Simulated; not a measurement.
# LiScIn: a trial structure relaxed, part 4 of 4

Aim: relax LiScIn from this start, KZnP type (P6_3/mmc, No. 194), and see where it ends.

DFT PBE, scalar-relativistic, plane waves, PAW. The steps go on from the part before.

**5. Full relaxation (candidate A)**

Contents of input.yaml:

```yaml
crystal:
  lattice:
    - [5.0608735453, 0.0, 0.0]
    - [-2.5304367726, 4.3828450556, 0.0]
    - [0.0, 0.0, 5.9341785522]
  atoms:
    - { symbol: Li, position: [0.0, 0.0, 0.0] }
    - { symbol: Li, position: [0.0, 0.0, 0.5] }
    - { symbol: Sc, position: [0.3333333333, 0.6666666667, 0.75] }
    - { symbol: Sc, position: [0.6666666667, 0.3333333333, 0.25] }
    - { symbol: In, position: [0.3333333333, 0.6666666667, 0.25] }
    - { symbol: In, position: [0.6666666667, 0.3333333333, 0.75] }
basis:
  ecutwfc: 420
kpoints:
  mp_grid: { grid: [12, 12, 6] }
hamiltonian:
  xc: pbe
scf:
  occupations: { method: gaussian, width: 0.1 }
output:
  forces: true
  stress: true
  eigenvalues: true
relax:
  adjacent_minimum: "off"
  f_tol: 0.01
  max_steps: 80
  cell: { stress_tol: 0.05 }
```

Run with:

```bash
$ dft run input.yaml --threads 1 --pin off --max-ram 2560MiB --backend cpu --events-out ev --progress --plain --runs-dir out
```

The log of the run:

```text
Warning: RAYON_NUM_THREADS=1 ignored (pool sized by the plan → 1); use --threads N
Engine: dft, aarch64-unknown-linux-gnu
Pseudopotentials: kind: paw
Pseudopotential: Li, paw, valence charge 3, recommended cutoff 420 eV (normal), Li.paw
Pseudopotential: Sc, paw, valence charge 11, recommended cutoff 420 eV (normal), Sc.paw
Pseudopotential: In, paw, valence charge 13, recommended cutoff 420 eV (normal), In.paw
Functional definition: PBE
  parameter kappa = 0.804
  parameter beta = 0.06672455060314922
  exchange = pbe_x(kappa = kappa, mu = beta*pi^2/3)
  correlation = pbe_c(beta = beta)
Crystal: 6 atoms, lattice volume = 131.626 Å³
Basis set: ecut = 420 eV, 2557 PW (Γ), exchange–correlation on 72×72×80 points (8 copies of the dense FFT grid, shifted against one another)
Bands: 33, of which v1, the nominal top of the filled ones, is band 27 counted from 1 (26 counted from 0)
Symmetry: 24 space group operations
Space group: P63/mmc (ITA 194), of the structure as read, at distance tolerance 5.1e-5 Å
k-points: 76 of 864
Non-local potential: Li, projectors of the file, l = 0: 3, l = 1: 2, l = 2: 1
Non-local potential: Sc, projectors of the file, l = 0: 3, l = 1: 2, l = 2: 3, l = 3: 1
Non-local potential: In, projectors of the file, l = 0: 2, l = 1: 2, l = 2: 2, l = 3: 2
PAW form: soft (Blöchl's): semilocal exchange-correlation on the pseudo side does not see the compensation charge
PAW one-centre angular grid: Li, 110 points (default); XC on 64 Gauss nodes
PAW one-centre angular grid: Sc, 590 points (default); XC on 64 Gauss nodes
PAW one-centre angular grid: In, 590 points (default); XC on 64 Gauss nodes
Initial density: superposition of atomic densities (neutral atoms: chi_scale 0, normalization atom), corrected by the library's trained network
Initial wavefunctions: pseudopotential atomic-orbital guess
Functional: x = pbe(κ = 0.804, μ = 0.2195149727645171), c = pbe(β = 0.06672455060314922)
SCF iter   1: F=—  HF=-15878.291132 eV  |F-HF|=—  |Δ(HF+E_count)|=         —  Δρ=3.46e-3  dr2=3.10e-2  ethr=1.77e-3  ⟨swp⟩=6.5  Hψ=11406  notcnv=0
preconditioner: auto → Kerker (q_TF=auto, 2.352 Å⁻¹)  [metal: Δε(μ)=0.023 eV  Ē_g=10.461 eV  σ=0.100 eV  W_gap=0.13  n_scr=22 (ndim 8)  ℏωp=18.9 eV  f_vac=0.000  D(μ)=3.63/eV (n_scr^D=22)]
SCF iter   2: F=—  HF=-15878.285098 eV  |F-HF|=—  |Δ(HF+E_count)|=   6.03e-3  Δρ=1.84e-3  dr2=1.17e-2  ethr=5.74e-5  ⟨swp⟩=1.2  Hψ=3142  notcnv=0  defer=1
SCF iter   3: F=—  HF=-15878.282134 eV  |F-HF|=—  |Δ(HF+E_count)|=   2.96e-3  Δρ=4.49e-4  dr2=8.86e-4  ethr=2.17e-5  ⟨swp⟩=2.0  Hψ=2977  notcnv=0  defer=1
SCF iter   4: F=—  HF=-15878.281859 eV  |F-HF|=—  |Δ(HF+E_count)|=   2.76e-4  Δρ=1.12e-4  dr2=4.00e-5  ethr=1.64e-6  ⟨swp⟩=2.0  Hψ=2980  notcnv=0  defer=1
SCF iter   5: F=—  HF=-15878.281818 eV  |F-HF|=—  |Δ(HF+E_count)|=   4.12e-5  Δρ=4.18e-5  dr2=3.31e-6  ethr=7.41e-8  ⟨swp⟩=2.0  Hψ=2990  notcnv=0  defer=1
SCF iter   6: F=—  HF=-15878.281817 eV  |F-HF|=—  |Δ(HF+E_count)|=   1.64e-7  Δρ=1.51e-5  dr2=3.30e-7  ethr=6.13e-9  ⟨swp⟩=2.5  Hψ=3715  notcnv=0  defer=1
SCF iter   7: F=-15878.281817 eV  HF=-15878.281817 eV  |F-HF|=3.49e-9  |Δ(HF+E_count)|=   2.74e-8  Δρ=3.02e-6  dr2=1.09e-8  ethr=1.85e-10  ⟨swp⟩=8.7  Hψ=10025  notcnv=0
SCF 1 converged in 7 iterations: F = -15878.281817 eV  dr2 = 1.09e-8
relax step   1: F+E_penalty+E_count = -15878.28181733 eV  Δ(F+E_penalty+E_count) = +0.000e0 eV  max|allowed force component| = 3.508e-17 eV/Å  Δτ_max = 0.0000 Å  P = -0.012 GPa  Ω = 131.626 Å³  (7 SCF iters, dr2 threshold 1.00e-7 eV, accepted)
Crystal: 6 atoms, lattice volume = 131.564 Å³
Initial density: handed on by an earlier stage of this run
Initial wavefunctions: those handed on with the density
iter 1 solved again at ethr=9.15e-8 eV; its pass at ethr=3.10e-3 eV (dr2=4.94e-5 eV) is discarded
SCF iter   1: F=—  HF=-15878.281957 eV  |F-HF|=—  |Δ(HF+E_count)|=         —  Δρ=1.89e-4  dr2=7.90e-5  ethr=9.15e-8  ⟨swp⟩=2.5  Hψ=12364  notcnv=0
preconditioner: auto → Kerker (q_TF=auto, 2.352 Å⁻¹)  [metal: Δε(μ)=0.012 eV  Ē_g=10.478 eV  σ=0.100 eV  W_gap=0.07  n_scr=22 (ndim 8)  ℏωp=18.9 eV  f_vac=0.000  D(μ)=3.85/eV (n_scr^D=22)]
SCF iter   2: F=—  HF=-15878.281917 eV  |F-HF|=—  |Δ(HF+E_count)|=   3.97e-5  Δρ=1.10e-4  dr2=3.13e-5  ethr=9.15e-8  ⟨swp⟩=1.1  Hψ=2520  notcnv=0
SCF iter   3: F=—  HF=-15878.281907 eV  |F-HF|=—  |Δ(HF+E_count)|=   1.01e-5  Δρ=2.10e-5  dr2=1.39e-6  ethr=5.80e-8  ⟨swp⟩=2.0  Hψ=3021  notcnv=0
SCF iter   4: F=—  HF=-15878.281906 eV  |F-HF|=—  |Δ(HF+E_count)|=   3.79e-7  Δρ=7.15e-6  dr2=9.08e-8  ethr=2.58e-9  ⟨swp⟩=2.0  Hψ=3043  notcnv=0
iter 5 did not close the SCF: its close was put off for the readings that it lacked (scf_convergence_deferred on its scf_iter line)
SCF iter   5: F=-15878.281906 eV  HF=-15878.281906 eV  |F-HF|=5.85e-9  |Δ(HF+E_count)|=   1.82e-8  Δρ=2.73e-6  dr2=1.62e-8  ethr=1.68e-10  ⟨swp⟩=2.0  Hψ=4607  notcnv=0
SCF iter   6: F=-15878.281906 eV  HF=-15878.281906 eV  |F-HF|=9.46e-11  |Δ(HF+E_count)|=   2.55e-9  Δρ=6.09e-7  dr2=6.18e-10  ethr=3.00e-11  ⟨swp⟩=2.0  Hψ=7667  notcnv=0
SCF 2 converged in 6 iterations: F = -15878.281906 eV  dr2 = 6.18e-10
relax step   2: F+E_penalty+E_count = -15878.28190638 eV  Δ(F+E_penalty+E_count) = -8.905e-5 eV  max|allowed force component| = 5.744e-17 eV/Å  Δτ_max = 0.0000 Å  P = +0.003 GPa  Ω = 131.564 Å³  energy of the carried Pulay correction = +9.635e-6 eV  (6 SCF iters, dr2 threshold 4.62e-8 eV, accepted)
Crystal: 6 atoms, lattice volume = 131.579 Å³
iter 1 solved again at ethr=1.15e-8 eV; its pass at ethr=3.10e-3 eV (dr2=6.23e-6 eV) is discarded
SCF iter   1: F=—  HF=-15878.281970 eV  |F-HF|=—  |Δ(HF+E_count)|=         —  Δρ=6.74e-5  dr2=1.00e-5  ethr=1.15e-8  ⟨swp⟩=2.5  Hψ=12371  notcnv=0
preconditioner: auto → Kerker (q_TF=auto, 2.352 Å⁻¹)  [metal: Δε(μ)=0.009 eV  Ē_g=10.479 eV  σ=0.100 eV  W_gap=0.05  n_scr=22 (ndim 8)  ℏωp=18.9 eV  f_vac=0.000  D(μ)=3.87/eV (n_scr^D=22)]
SCF iter   2: F=—  HF=-15878.281941 eV  |F-HF|=—  |Δ(HF+E_count)|=   2.95e-5  Δρ=3.93e-5  dr2=3.96e-6  ethr=1.15e-8  ⟨swp⟩=1.9  Hψ=2729  notcnv=0
SCF iter   3: F=—  HF=-15878.281939 eV  |F-HF|=—  |Δ(HF+E_count)|=   1.15e-6  Δρ=7.31e-6  dr2=1.71e-7  ethr=7.33e-9  ⟨swp⟩=2.0  Hψ=3010  notcnv=0
iter 4 did not close the SCF: its close was put off for the readings that it lacked (scf_convergence_deferred on its scf_iter line)
SCF iter   4: F=-15878.281939 eV  HF=-15878.281939 eV  |F-HF|=4.48e-9  |Δ(HF+E_count)|=   4.52e-8  Δρ=2.36e-6  dr2=1.07e-8  ethr=3.17e-10  ⟨swp⟩=2.0  Hψ=3042  notcnv=0
iter 5 did not close the SCF: its close was put off for the readings that it lacked (scf_convergence_deferred on its scf_iter line)
SCF iter   5: F=-15878.281939 eV  HF=-15878.281939 eV  |F-HF|=8.69e-10  |Δ(HF+E_count)|=   1.97e-9  Δρ=9.57e-7  dr2=1.96e-9  ethr=1.97e-11  ⟨swp⟩=2.0  Hψ=4603  notcnv=0
SCF iter   6: F=-15878.281939 eV  HF=-15878.281939 eV  |F-HF|=5.46e-12  |Δ(HF+E_count)|=  3.55e-10  Δρ=2.05e-7  dr2=7.50e-11  ethr=3.64e-12  ⟨swp⟩=2.0  Hψ=7018  notcnv=0
SCF 3 converged in 6 iterations: F = -15878.281939 eV  dr2 = 7.50e-11
relax step   3: F+E_penalty+E_count = -15878.28193933 eV  Δ(F+E_penalty+E_count) = -3.295e-5 eV  max|allowed force component| = 6.303e-17 eV/Å  Δτ_max = 0.0000 Å  P = -0.000 GPa  Ω = 131.579 Å³  energy of the carried Pulay correction = +7.217e-6 eV  (6 SCF iters, dr2 threshold 1.58e-8 eV, accepted)
Initial wavefunctions: pseudopotential atomic-orbital guess (no wavefunctions were taken with the density)
iter 1 solved again at ethr=3.91e-8 eV; its pass at ethr=3.10e-3 eV (dr2=2.11e-5 eV) is discarded
SCF iter   1: F=—  HF=-15878.281961 eV  |F-HF|=—  |Δ(HF+E_count)|=         —  Δρ=3.73e-6  dr2=1.45e-9  ethr=3.91e-8  ⟨swp⟩=3.3  Hψ=17303  notcnv=0
eigensolver tolerance schedule: the retry pair's looser diagonalisation over-reported the residual by 14575.61 of it (diagonalisation noise at 0.23 of the residual, at the tolerance the schedule requests for it); recorded, not acted on — ethr = c·dr2/N_el stays at c = 1.0e-1
preconditioner: auto → Kerker (q_TF=auto, 2.352 Å⁻¹)  [metal: Δε(μ)=0.010 eV  Ē_g=10.479 eV  σ=0.100 eV  W_gap=0.06  n_scr=22 (ndim 8)  ℏωp=18.9 eV  f_vac=0.000  D(μ)=3.87/eV (n_scr^D=22)]
SCF iter   2: F=—  HF=-15878.281934 eV  |F-HF|=—  |Δ(HF+E_count)|=   2.70e-5  Δρ=1.86e-6  dr2=2.13e-10  ethr=2.68e-12  ⟨swp⟩=3.0  Hψ=5427  notcnv=0
iter 3 did not close the SCF: its close was put off for the readings that it lacked (scf_convergence_deferred on its scf_iter line)
SCF iter   3: F=-15878.281934 eV  HF=-15878.281934 eV  |F-HF|=3.80e-9  |Δ(HF+E_count)|=   2.11e-8  Δρ=7.39e-7  dr2=3.93e-11  ethr=1.00e-12  ⟨swp⟩=1.0  Hψ=2508  notcnv=0
iter 4 did not close the SCF: its close was put off for the readings that it lacked (scf_convergence_deferred on its scf_iter line)
SCF iter   4: F=-15878.281934 eV  HF=-15878.281934 eV  |F-HF|=3.64e-12  |Δ(HF+E_count)|=   3.79e-9  Δρ=2.68e-8  dr2=8.67e-13  ethr=1.00e-12  ⟨swp⟩=1.0  Hψ=2508  notcnv=0
iter 5 did not close the SCF: its close was put off for the readings that it lacked (scf_convergence_deferred on its scf_iter line)
SCF iter   5: F=-15878.281934 eV  HF=-15878.281934 eV  |F-HF|=0.00e0  |Δ(HF+E_count)|=  3.64e-12  Δρ=1.02e-8  dr2=1.73e-13  ethr=1.00e-12  ⟨swp⟩=1.0  Hψ=2508  notcnv=0
iter 6 did not close the SCF: its close was put off for the readings that it lacked (scf_convergence_deferred on its scf_iter line)
SCF iter   6: F=-15878.281934 eV  HF=-15878.281934 eV  |F-HF|=0.00e0  |Δ(HF+E_count)|=  5.46e-12  Δρ=5.29e-9  dr2=2.15e-14  ethr=1.00e-12  ⟨swp⟩=1.0  Hψ=2508  notcnv=0
SCF iter   7: F=-15878.281934 eV  HF=-15878.281934 eV  |F-HF|=0.00e0  |Δ(HF+E_count)|=  5.46e-12  Δρ=2.78e-9  dr2=6.82e-15  ethr=1.00e-12  ⟨swp⟩=1.1  Hψ=5342  notcnv=0
SCF 4 converged in 7 iterations: F = -15878.281934 eV  dr2 = 6.82e-15
relax step   4: F+E_penalty+E_count = -15878.28193411 eV  Δ(F+E_penalty+E_count) = +5.214e-6 eV  max|allowed force component| = 3.450e-17 eV/Å  Δτ_max = 0.0000 Å  P = -0.000 GPa  Ω = 131.579 Å³  stress off target by 2.97e-4 GPa  SCF on the basis re-selected at this cell (its energy is not comparable with the rows above)  (7 SCF iters)
basis re-selected at this cell: Δ(F+E_penalty+E_count) = +5.214e-6 eV, ΔP = +0.000 GPa vs the last step (what re-selecting the basis moved, of the pressure what is left beyond the Pulay correction that the steps carried, after the strain that the cell walked since its last selection, with what the two solves' SCF thresholds leave and, on support functions, any second-order correction that the steps lacked; it is no measure of the basis error at this ecutwfc). This SCF's stress stands 2.97e-4 GPa from its target on what of the cell is left free (relax.cell.stress_tol is 5.00e-2 GPa) and its largest allowed force component is 3.45e-17 eV/Å (relax.f_tol is 1.00e-2 eV/Å): within both
SCF converged after 7 iterations
Free energy (F): -15878.281934 eV
Harris-Foulkes:  -15878.281934 eV  (|F-HF|=0.00e0)
Internal energy: -15878.262591 eV  (E = F + TS)
E sigma→0 (E₀):  -15878.272262 eV
Entropy (-TS):   -0.019344 eV (-3.224 meV/atom)
Fermi energy:    7.765317 eV
--- Per-component energies (eV) ---
  E_band       = -617.154697
  E_kinetic    = 1050.940044
  E_local      = -4581.324135  (includes V_loc(G=0)·N_el)
  E_nonlocal   = 830.048181
  E_hartree    = 1714.117009
  E_xc         = -662.366483
  E_vxc        = -486.655124  (∫ρ·V_xc dr)
  E_paw        = -10258.713425  (= ΣΔE_a)
  E_vpaw       = -858.397780  (= ΣTr[D̂ρ^β])
  E_aug_tail   = 0.000102  (compensation charges beyond the density's cutoff)
  E_ewald      = -3970.963884
  E_smearing   = -0.019344  (= −TS)
  E_closure    = -0.000000  (closes the sum)
  Σ components = -15878.281934   (vs F -15878.281934, Δ=0.00e0)
--- Forces (eV/Å), atoms counted from 1 ---
  atom   1  Li     0.00000000     0.00000000     0.00000000
  atom   2  Li    -0.00000000    -0.00000000     0.00000000
  atom   3  Sc     0.00000000     0.00000000     0.00000000
  atom   4  Sc    -0.00000000     0.00000000     0.00000000
  atom   5  In     0.00000000    -0.00000000     0.00000000
  atom   6  In     0.00000000     0.00000000     0.00000000
  max |Σ_I F_I| component: 1.50e-17 eV/Å
--- Stress (GPa, compression-positive) ---
        0.000027      -0.000000       0.000000
       -0.000000       0.000027       0.000000
        0.000000       0.000000      -0.000297
  P = ⅓ Tr σ = -0.0001 GPa (-0.001 kbar)
--- Band table (eV; the first three rows and the last of 76) ---
  k-point 0: bands = ["-42.0590", "-42.0568", "-38.1630", "-38.1545", "-20.7094", "-20.7094", "-20.6999", "-20.6999", "-20.6775", "-20.6534", "-6.2118", "-6.2035", "-6.1397", "-6.1397", "-6.1339", "-6.1339", "-6.1320", "-6.1320", "-6.0810", "-6.0810", "0.6843", "3.1804", "6.0061", "7.1104", "7.1104", "7.2399", "7.2399", "8.7418", "8.7418", "9.1870", "9.4624", "9.4624", "9.6594"]
  k-point 1: bands = ["-42.0588", "-42.0570", "-38.1624", "-38.1550", "-20.7088", "-20.7088", "-20.7006", "-20.7006", "-20.6767", "-20.6557", "-6.2055", "-6.1982", "-6.1447", "-6.1447", "-6.1342", "-6.1342", "-6.1242", "-6.1242", "-6.0822", "-6.0822", "0.8059", "2.9388", "6.1302", "7.0719", "7.0719", "7.1785", "7.1785", "8.8601", "8.8601", "8.9070", "9.5717", "9.5717", "9.9915"]
  k-point 2: bands = ["-42.0584", "-42.0573", "-38.1608", "-38.1566", "-20.7071", "-20.7071", "-20.7024", "-20.7024", "-20.6737", "-20.6616", "-6.1925", "-6.1881", "-6.1468", "-6.1468", "-6.1394", "-6.1394", "-6.1099", "-6.1099", "-6.0870", "-6.0870", "1.1606", "2.3617", "6.5345", "7.0075", "7.0075", "7.0636", "7.0636", "8.1141", "9.1550", "9.1550", "9.6861", "9.6861", "10.5698"]
  k-point 75: bands = ["-42.0577", "-42.0577", "-38.1587", "-38.1587", "-20.7092", "-20.7092", "-20.7052", "-20.7052", "-20.6658", "-20.6658", "-6.1761", "-6.1761", "-6.1468", "-6.1468", "-6.1413", "-6.1413", "-6.1106", "-6.1106", "-6.1074", "-6.1074", "2.8244", "2.8244", "5.0541", "5.0541", "6.0063", "6.0063", "8.0746", "8.0746", "8.8196", "8.8196", "9.3728", "9.3728", "9.9287"]
--- Relaxed structure (3 steps of the walk, 3 accepted, 1 SCFs on fresh bases) ---
  F+E_penalty+E_count = -15878.28193411 eV   max|allowed force component| = 3.450e-17 eV/Å   (the final SCF, on the basis selected at the relaxed cell)
  cell:  # Å, volume = 131.5793 Å³
    - [5.057140811724665, -2.884623645301175e-11, 0.0]
    - [-2.5285704058373506, 4.37961241348304, 0.0]
    - [0.0, 0.0, 5.940826723679693]
  atoms:
    - { symbol: Li, position: [-2.0284066413334228e-35, -1.67835785505111e-35, -1.760789396891698e-38] }
    - { symbol: Li, position: [-7.287944269741059e-36, -3.0515597369123188e-37, 0.4999999999999999] }
    - { symbol: Sc, position: [0.33333333333333326, 0.6666666666666665, 0.7499999999999999] }
    - { symbol: Sc, position: [0.6666666666666665, 0.33333333333333326, 0.24999999999999994] }
    - { symbol: In, position: [0.33333333333333326, 0.6666666666666665, 0.24999999999999994] }
    - { symbol: In, position: [0.6666666666666665, 0.33333333333333326, 0.7499999999999999] }
```

Wall time 86 s (1 thread of Arm Neoverse V1, shared host); peak memory 0.56 GiB.

The steps of the relaxation:

```
step  energy from step 1 (eV/cell)  largest force component (eV/Å)  pressure (GPa)  volume (Å³)
   1                        0.0000                          0.0000           -0.01       131.63
   2                       -0.0001                          0.0000            0.00       131.56
   3                       -0.0001                          0.0000            0.00       131.58
   4                       -0.0001                          0.0000            0.00       131.58
```

Step 1 is the start. Step 4 repeats the geometry before it on a plane-wave basis chosen anew for that cell, so its energy need not be comparable with the rows above.

|  | before | after | change |
| --- | --- | --- | --- |
| a (Å) | 5.061 | 5.057 | -0.1 % |
| b (Å) | 5.061 | 5.057 | -0.1 % |
| c (Å) | 5.934 | 5.941 | +0.1 % |
| volume (Å³/atom) | 21.94 | 21.93 | 0.0 % |
| shortest distance (Å) | 2.922 | 2.920 | -0.1 % |
| space group (0.01 Å) | P6_3/mmc | P6_3/mmc | same |

The run keeps the 24 symmetry operations of the start, so it could not have lowered the symmetry.

**6. Results**

What follows sums up all 4 parts.

Formation energies count from the elements, computed with the same settings in runs not shown here.

Rows marked E are candidates relaxed earlier by the same steps.

```
candidate                            start  space group at the end  atoms  volume (Å³/atom)  energy above the lowest (meV/atom)  gap on the mesh (eV)  formation energy (eV/atom)
       E1  EuAgBi type (P6_3/mmc, No. 194)                P6_3/mmc      6             21.93                                 0.0                  0.00                      -0.265
        A    KZnP type (P6_3/mmc, No. 194)                P6_3/mmc      6             21.93                                 0.0                  0.00                      -0.265
```

In words: E1 and A end within 0.1 meV/atom of each other in the same space group, most likely the same structure. Other structures, not tried here, may lie lower. With -0.26 eV/atom the lowest lies under the elements, which doesn't yet make it stable against other compounds of them.
